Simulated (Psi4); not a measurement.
**SiCl3F (trichlorofluorosilane): DSD-PBEP86/cc-pVDZ (density fitting for correlation)**

What is the energy change on altering one bond length of SiCl3F (trichlorofluorosilane) at DSD-PBEP86/cc-pVDZ (density fitting for correlation)? 

Program for the calculation: Psi4 1.11.

## 1. Starting point

The species is SiCl3F (5 atoms), meant as a singlet with charge 0. SMILES: `F[Si](Cl)(Cl)Cl`. The coordinates come from a PBE0-D4/def2-TZVP relaxation.

Bond lengths: F1–Si2 1.575 Å, Si2–Cl3 2.014 Å, Si2–Cl4 2.014 Å, Si2–Cl5 2.014 Å. Angles: F1–Si2–Cl3 108.4°, F1–Si2–Cl4 108.4°, F1–Si2–Cl5 108.4°, Cl3–Si2–Cl4 110.6°, Cl3–Si2–Cl5 110.6°, Cl4–Si2–Cl5 110.6°.

## 2. The energy at DSD-PBEP86/cc-pVDZ (density fitting for correlation)

run_ase.py reads:

```python
import numpy as np
from ase.calculators.psi4 import Psi4
from ase import Atoms

atoms = Atoms(['F', 'Si', 'Cl', 'Cl', 'Cl'], positions=[
    [0.865040, -0.916770, 1.050170],
    [0.034630, -0.036690, 0.042040],
    [-1.606480, 0.640470, 0.993830],
    [-0.482630, -1.187850, -1.527970],
    [1.189430, 1.500840, -0.558060],
])
calc = Psi4(atoms=atoms, method='dsd-pbep86', basis='cc-pVDZ', memory='1600MB', num_threads=1, charge=0, multiplicity=1, label='psi4-calc')
calc.psi4.set_options({'puream': True, 'e_convergence': 1e-09, 'd_convergence': 1e-08, 'scf_type': 'pk', 'dft_radial_points': 99, 'dft_spherical_points': 590, 'num_frozen_docc': 21})
atoms.calc = calc

print(f'energy: {atoms.get_potential_energy():.6f} eV')
```

Run with:

```
$ python run_ase.py
```

psi4-calc.dat:

```text
[...]
  Running in c1 symmetry.
[...]
  Nuclear repulsion =  451.587218960179257
[...]
  Multiplicity = 1
[...]
  Nalpha       = 37
  Nbeta        = 37
[...]
    Number of basis functions: 86
[...]
   @RKS iter   1: -1768.28407922070392   -3.42571e-02   4.14019e-03 DIIS/ADIIS
[...]
   @RKS iter  10: -1768.33920289297544   -7.95808e-12   5.58594e-09 DIIS
[...]
    Orbital Energies [Eh]
    ---------------------
    Doubly Occupied:
       1A   -103.710837     2A   -103.710835     3A   -103.710835
       4A    -68.032012     5A    -25.774326     6A    -10.214031
       7A    -10.214017     8A    -10.214016     9A     -7.778568
      10A     -7.778567    11A     -7.778566    12A     -7.774367
      13A     -7.774365    14A     -7.774364    15A     -7.774347
      16A     -7.774345    17A     -7.774344    18A     -6.004516
      19A     -4.196336    20A     -4.195282    21A     -4.195282
      22A     -1.504906    23A     -1.080391    24A     -1.039172
      25A     -1.039170    26A     -0.727102    27A     -0.638312
      28A     -0.638311    29A     -0.618908    30A     -0.537662
      31A     -0.537660    32A     -0.484063    33A     -0.474437
      34A     -0.474436    35A     -0.448152    36A     -0.448150
[...]
  @RKS Final Energy: -1768.33920289297544
   => Energetics <=
    Nuclear Repulsion Energy =            451.5872189601792570
    One-Electron Energy =               -3345.9020742943921505
    Two-Electron Energy =                1158.9531286596729842
    DFT Exchange-Correlation Energy =     -32.9774762184354486
    Empirical Dispersion Energy =           0.0000000000000000
    VV10 Nonlocal Energy =                  0.0000000000000000
    Total Energy =                      -1768.3392028929754360
[...]
 Multipole Moments:
 ------------------------------------------------------------------------------------
     Multipole            Electronic (a.u.)      Nuclear  (a.u.)        Total (a.u.)
 ------------------------------------------------------------------------------------
 L = 1.  Multiply by 2.5417464519 to convert [e a0] to [Debye]
 Dipole X            :          0.2089161           -0.3311685           -0.1222525
 Dipole Y            :         -0.2213829            0.3509818            0.1295989
 Dipole Z            :          0.2536057           -0.4020455           -0.1484399
 Magnitude           :                                                    0.2318964
[...]
```

Standard output:

```text
energy: -48128.548408 eV
```

Run time: 27 s. Hardware: 1 thread of Intel Xeon 6975P-C (Granite Rapids), shared host; peak memory 1 GiB.

## 3. The distorted shape at the same level

input.in reads:

```
memory 1.6 GB

molecule {
  F      1.485752     0.464623     2.934183
  Si     0.655342     1.344703     1.926053
  Cl    -0.985768     2.021863     2.877843
  Cl    -0.482630    -1.187850    -1.527970
  Cl     1.810142     2.882233     1.325953
  units angstrom
  symmetry c1
}

set basis cc-pVDZ
set puream true
set e_convergence 1e-09
set d_convergence 1e-08
set scf_type pk
set dft_radial_points 99
set dft_spherical_points 590
set num_frozen_docc 21

e_tot = energy('dsd-pbep86')
```

Run with:

```
$ psi4 -i input.in -o input.out -n 1
```

input.out:

```text
[...]
  Running in c1 symmetry.
[...]
  Nuclear repulsion =  369.002654613410812
[...]
  Multiplicity = 1
[...]
  Nalpha       = 37
  Nbeta        = 37
[...]
    Number of basis functions: 86
[...]
   @RKS iter   1: -1767.93173925964197   -2.85327e-01   5.56856e-03 ADIIS/DIIS
[...]
   @RKS iter  17: -1768.11245860830604   -6.82121e-13   5.39435e-09 DIIS
[...]
    Orbital Energies [Eh]
    ---------------------
    Doubly Occupied:
       1A   -103.773475     2A   -103.773475     3A   -103.612590
       4A    -68.102059     5A    -25.835402     6A    -10.275505
       7A    -10.275497     8A    -10.106241     9A     -7.840216
      10A     -7.840215    11A     -7.835675    12A     -7.835675
      13A     -7.835338    14A     -7.835338    15A     -7.671695
      16A     -7.666576    17A     -7.666574    18A     -6.072263
      19A     -4.263110    20A     -4.262748    21A     -4.261888
      22A     -1.561163    23A     -1.122150    24A     -1.093574
      25A     -0.881425    26A     -0.778575    27A     -0.692148
      28A     -0.685677    29A     -0.656429    30A     -0.579740
      31A     -0.541696    32A     -0.528045    33A     -0.507959
      34A     -0.496398    35A     -0.338761    36A     -0.338741
[...]
  @RKS Final Energy: -1768.11245860830604
   => Energetics <=
    Nuclear Repulsion Energy =            369.0026546134108116
    One-Electron Energy =               -3179.3852223232015604
    Two-Electron Energy =                1075.1873550380410052
    DFT Exchange-Correlation Energy =     -32.9172459365562702
    Empirical Dispersion Energy =           0.0000000000000000
    VV10 Nonlocal Energy =                  0.0000000000000000
    Total Energy =                      -1768.1124586083060422
[...]
 Multipole Moments:
 ------------------------------------------------------------------------------------
     Multipole            Electronic (a.u.)      Nuclear  (a.u.)        Total (a.u.)
 ------------------------------------------------------------------------------------
 L = 1.  Multiply by 2.5417464519 to convert [e a0] to [Debye]
 Dipole X            :          0.9460087           -0.2871245            0.6588842
 Dipole Y            :          1.7633719            0.4490016            2.2123736
 Dipole Z            :          2.6818001           -0.2683612            2.4134390
 Magnitude           :                                                    3.3396726
[...]
```

It took 19 s on 1 thread of Intel Xeon 6975P-C (Granite Rapids), shared host; peak memory 0.9 GiB.

## 4. Outcome

Level: DSD-PBEP86/cc-pVDZ (density fitting for correlation), 21 core orbitals frozen.

| quantity | value |
| --- | --- |
| first shape: total energy | -1768.69155 Eh |
| first shape: HOMO energy (SCF part's orbitals) | -11.84 eV |
| first shape: LUMO energy (SCF part's orbitals) | 2.22 eV |
| first shape: HOMO–LUMO gap (SCF part's orbitals) | 14.06 eV |
| distorted shape: total energy | -1768.49979 Eh |
| distorted shape: HOMO energy (SCF part's orbitals) | -8.27 eV |
| distorted shape: LUMO energy (SCF part's orbitals) | -4.91 eV |
| distorted shape: HOMO–LUMO gap (SCF part's orbitals) | 3.36 eV |
| energy change with the Si2–Cl4 bond stretched from 2.014 to 4.432 Å | 5.218 eV |

In words: One bond (distorted shape) is far stretched, which a spin-restricted single reference describes badly; a broken-symmetry solution may lie lower. With the Si2–Cl4 bond stretched from 2.014 to 4.432 Å the energy rises by 5.22 eV (120 kcal/mol). The first shape isn't relaxed at this level, so the change isn't measured from a minimum. A restricted reference can't describe the breaking bond well at this length.
